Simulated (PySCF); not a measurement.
# InHCl2 (SMILES [Cl][InH][Cl]): levels of theory compared

We compute a comparison of 6 runs (HF/STO-3G, HF/def2-SVP, PBE0/def2-SVP, PBE/def2-SVPD, B2PLYP/def2-TZVP, CCSD(T)/def2-TZVP) of InHCl2. Input form: a Python script.

Program for the calculation: PySCF 2.14.0.

2 further runs of the same task are left out: 2 set aside as unsound or not needed.

**1. The system as given**

InHCl2 has 4 atoms, charge 0, and is taken as a singlet. As SMILES, `[Cl][InH][Cl]`. The shape is that of a PBE0-D4/def2-TZVP optimisation.

Bond lengths: Cl1–In2 2.312 Å, In2–Cl3 2.312 Å, In2–H4 1.694 Å. Angles: Cl1–In2–Cl3 111.9°, Cl1–In2–H4 124.1°, Cl3–In2–H4 124.1°.

**2. Energy and forces at HF/STO-3G (run 1)**

Contents of geometry.xyz:

```xyz
4
Cl2HIn
Cl    -1.807300     0.708800    -0.992600
In     0.149700     0.132200     0.095600
Cl     0.538000    -2.146000     0.019800
H      1.175200     1.244600     0.856900
```

Contents of run.py:

```python
from pyscf import gto, scf

system = gto.M(
    atom='geometry.xyz',
    max_memory=1860,
    basis='sto-3g',
    verbose=4,
    spin=0,
)

hf = scf.RHF(system)
hf.conv_tol = 1e-10
hf.kernel()
if not hf.converged:
    hf = hf.newton().run(hf.mo_coeff, hf.mo_occ)

energy = hf.e_tot
print('Final energy', energy)
grad = hf.nuc_grad_method().kernel()
dip = hf.dip_moment()
pop, q = hf.mulliken_pop()
```

The run is started by

```
$ OMP_NUM_THREADS=1 python run.py
```

Standard output:

```text
PySCF version 2.14.0

[... 54 lines left out ...]
converged SCF energy = -6592.7952285843
Final energy -6592.795228584305
[... 10 lines left out ...]
Dipole moment(X, Y, Z, Debye):  2.13726,  2.31835,  1.58520
[... 51 lines left out ...]
charge of    3H =     -0.14986
```

It took 2.6 s on 1 thread of Arm Neoverse V2, shared host; peak memory 0.13 GiB.

**3. Energy and gradient at HF/def2-SVP (core potential) (run 2)**

Contents of run.py:

```python
from pyscf import gto, scf

mol = gto.Mole()
mol.atom = '''
Cl  -1.807300   0.708800  -0.992600
In   0.149700   0.132200   0.095600
Cl   0.538000  -2.146000   0.019800
H    1.175200   1.244600   0.856900
'''
mol.max_memory = 1860
mol.basis = 'def2-svp'
mol.ecp = {'In': 'def2-svp'}
mol.verbose = 3
mol.charge = 0
mol.build()

myscf = scf.RHF(mol)
myscf.conv_tol = 1e-10
myscf.kernel()
if not myscf.converged:
    myscf = myscf.newton().run(myscf.mo_coeff, myscf.mo_occ)

etot = myscf.e_tot
print(f'total energy: {etot:.8f} hartree')
grad = myscf.nuc_grad_method().kernel()
myscf.analyze()
```

The run is started by

```
$ OMP_NUM_THREADS=1 python run.py
```

Standard output:

```text
converged SCF energy = -1108.59946294448
[... 11 lines left out ...]
MO #3   energy= -10.5374718018651  occ= 2
[... 7 lines left out ...]
MO #11  energy= -5.44734811422502  occ= 2
[... 7 lines left out ...]
MO #19  energy= -1.08843247188209  occ= 2
[... 7 lines left out ...]
MO #27  energy= -0.442250793584206 occ= 2
[... 7 lines left out ...]
MO #35  energy= 0.30569428453082   occ= 0
[... 7 lines left out ...]
MO #43  energy= 0.84854672095532   occ= 0
[... 7 lines left out ...]
MO #51  energy= 1.0851810760765    occ= 0
[... 7 lines left out ...]
MO #59  energy= 1.52957259512834   occ= 0
[... 7 lines left out ...]
MO #67  energy= 61.6198597635261   occ= 0
[... 5 lines left out ...]
Dipole moment(X, Y, Z, Debye):  1.68414,  1.82700,  1.24917
```

Wall time 3.3 s (1 thread of Arm Neoverse V2, shared host); peak memory 0.14 GiB.

**4. Energy and forces at PBE0/def2-SVP (core potential) (run 3)**

Contents of run.py:

```python
import pyscf.grad
from pyscf import gto, dft

molecule = gto.M(
    atom='''
Cl      -1.807300       0.708800      -0.992600
In       0.149700       0.132200       0.095600
Cl       0.538000      -2.146000       0.019800
H        1.175200       1.244600       0.856900
''',
    ecp={'In': 'def2-svp'},
    verbose=3,
    spin=0,
    max_memory=1860,
    basis='def2-svp',
)

calc0 = dft.RKS(molecule)
calc0.xc = 'pbe0'
calc0.conv_tol = 1e-10
calc0.grids.level = 5
calc0.kernel()
if not calc0.converged:
    calc0 = calc0.newton().run(calc0.mo_coeff, calc0.mo_occ)

e_tot = calc0.e_tot
print('Final energy', e_tot)
grad = calc0.Gradients().kernel()
calc0.analyze()
```

The run is started by

```
$ OMP_NUM_THREADS=1 python run.py
```

Standard output:

```text
converged SCF energy = -1110.62781758456
[... 11 lines left out ...]
MO #3   energy= -9.51833995493021  occ= 2
[... 7 lines left out ...]
MO #11  energy= -4.76914786982674  occ= 2
[... 7 lines left out ...]
MO #19  energy= -0.833926613721575 occ= 2
[... 7 lines left out ...]
MO #27  energy= -0.322251281062402 occ= 2
[... 7 lines left out ...]
MO #35  energy= 0.162349426984324  occ= 0
[... 7 lines left out ...]
MO #43  energy= 0.645571122998734  occ= 0
[... 7 lines left out ...]
MO #51  energy= 0.828349843774345  occ= 0
[... 7 lines left out ...]
MO #59  energy= 1.25696246924803   occ= 0
[... 7 lines left out ...]
MO #67  energy= 61.1095738278      occ= 0
[... 5 lines left out ...]
Dipole moment(X, Y, Z, Debye):  1.52159,  1.65071,  1.12873
```

Run time: 14 s. Hardware: 1 thread of Arm Neoverse V2, shared host; peak memory 0.66 GiB.

Runs 4 to 5 aren't shown in full; the table further down has their settings and results.

**5. A single-point energy at CCSD(T)/def2-TZVP (core potential) (run 6)**

Contents of input.py:

```python
from pyscf import gto, scf, cc

system = gto.M(
    atom='Cl -1.807300 0.708800 -0.992600; In 0.149700 0.132200 0.095600; Cl 0.538000 -2.146000 0.019800; H 1.175200 1.244600 0.856900',
    verbose=4,
    max_memory=1860,
    ecp={'In': 'def2-svp'},
    basis='def2-tzvp',
)

hf = scf.RHF(system)
hf.conv_tol = 1e-10
hf.kernel()
if not hf.converged:
    hf = hf.newton().run(hf.mo_coeff, hf.mo_occ)

mycc = cc.CCSD(hf, frozen=14)
mycc.kernel()
e_t = mycc.ccsd_t()
e_tot = mycc.e_tot + e_t
print('E(%s) = %.9f' % ('CCSD(T)', e_tot))
hf.analyze()
```

The run is started by

```
$ OMP_NUM_THREADS=1 python input.py
```

Standard output:

```text
PySCF version 2.14.0

[... 87 lines left out ...]
CCSD converged
[... 22 lines left out ...]
MO #11  energy= -5.44304898112141  occ= 2
[... 16 lines left out ...]
MO #28  energy= -0.443385625411462 occ= 2
[... 16 lines left out ...]
MO #45  energy= 0.514623259845302  occ= 0
[... 16 lines left out ...]
MO #62  energy= 0.895418203673706  occ= 0
[... 16 lines left out ...]
MO #79  energy= 2.11347023827787   occ= 0
[... 16 lines left out ...]
MO #96  energy= 2.42631648625051   occ= 0
[... 16 lines left out ...]
MO #113 energy= 2.93567573217325   occ= 0
[... 16 lines left out ...]
MO #130 energy= 125.657325878395   occ= 0
[... 137 lines left out ...]
Dipole moment(X, Y, Z, Debye):  1.67211,  1.81400,  1.24029
```

Run time: 3.7 min. Hardware: 1 thread of Arm Neoverse V2, shared host; peak memory 2.1 GiB.

**6. All runs side by side**

```csv
run,level,core potential,integration grid,energy (Eh),dipole moment (D) of the reference,HOMO energy (eV),LUMO energy (eV),wall time
1,HF/STO-3G,–,–,-6592.795229,3.53,-9.64,4.48,2.6 s
2,HF/def2-SVP (core potential),def2-svp,–,-1108.599463,2.78,-11.93,0.79,3.3 s
3,PBE0/def2-SVP (core potential),def2-svp,5,-1110.627818,2.51,-8.76,-1.81,14 s
4,PBE/def2-SVPD (core potential),def2-svp,5,-1110.564427,2.51,-7.67,-2.84,23 s
5,B2PLYP/def2-TZVP (core potential),def2-svp,5,-1110.781811,2.64,-10.07,-1.04,25 s
6,CCSD(T)/def2-TZVP (core potential),def2-svp,–,-1109.624245,2.76,-12.07,0.54,3.7 min
```

**7. Outcome**

```
                                           quantity           value
                                run 6: total energy  -1109.62425 Eh
        run 6: dipole moment (Hartree–Fock density)          2.76 D
         run 6: HOMO energy (Hartree–Fock orbitals)       -12.07 eV
         run 6: LUMO energy (Hartree–Fock orbitals)         0.54 eV
       run 6: HOMO–LUMO gap (Hartree–Fock orbitals)        12.60 eV
run 6: correlation energy (14 core orbitals frozen)      -700.0 mEh
                              run 6: (T) correction      -25.09 mEh
                               run 6: T1 diagnostic           0.013
```

Over runs 1, 2, 3, 4, 5 the dipole moment (its size) runs from 2.51 D (PBE/def2-SVPD) to 3.53 D (HF/STO-3G). The two ends differ in method and basis and core potential. Over runs 1, 2, 3, 4, 5 the HOMO–LUMO gap runs from 4.83 eV (PBE/def2-SVPD) to 14.11 eV (HF/STO-3G). Totals of different functionals can't be ranked against each other. Some runs of one species differ in core potentials or relativity; totals across that change don't compare. In run 1 the basis is minimal, so the values are rough. In run 1 relativity is left out where basis or elements ask for it. All runs together took 4.8 min, the longest 3.7 min.
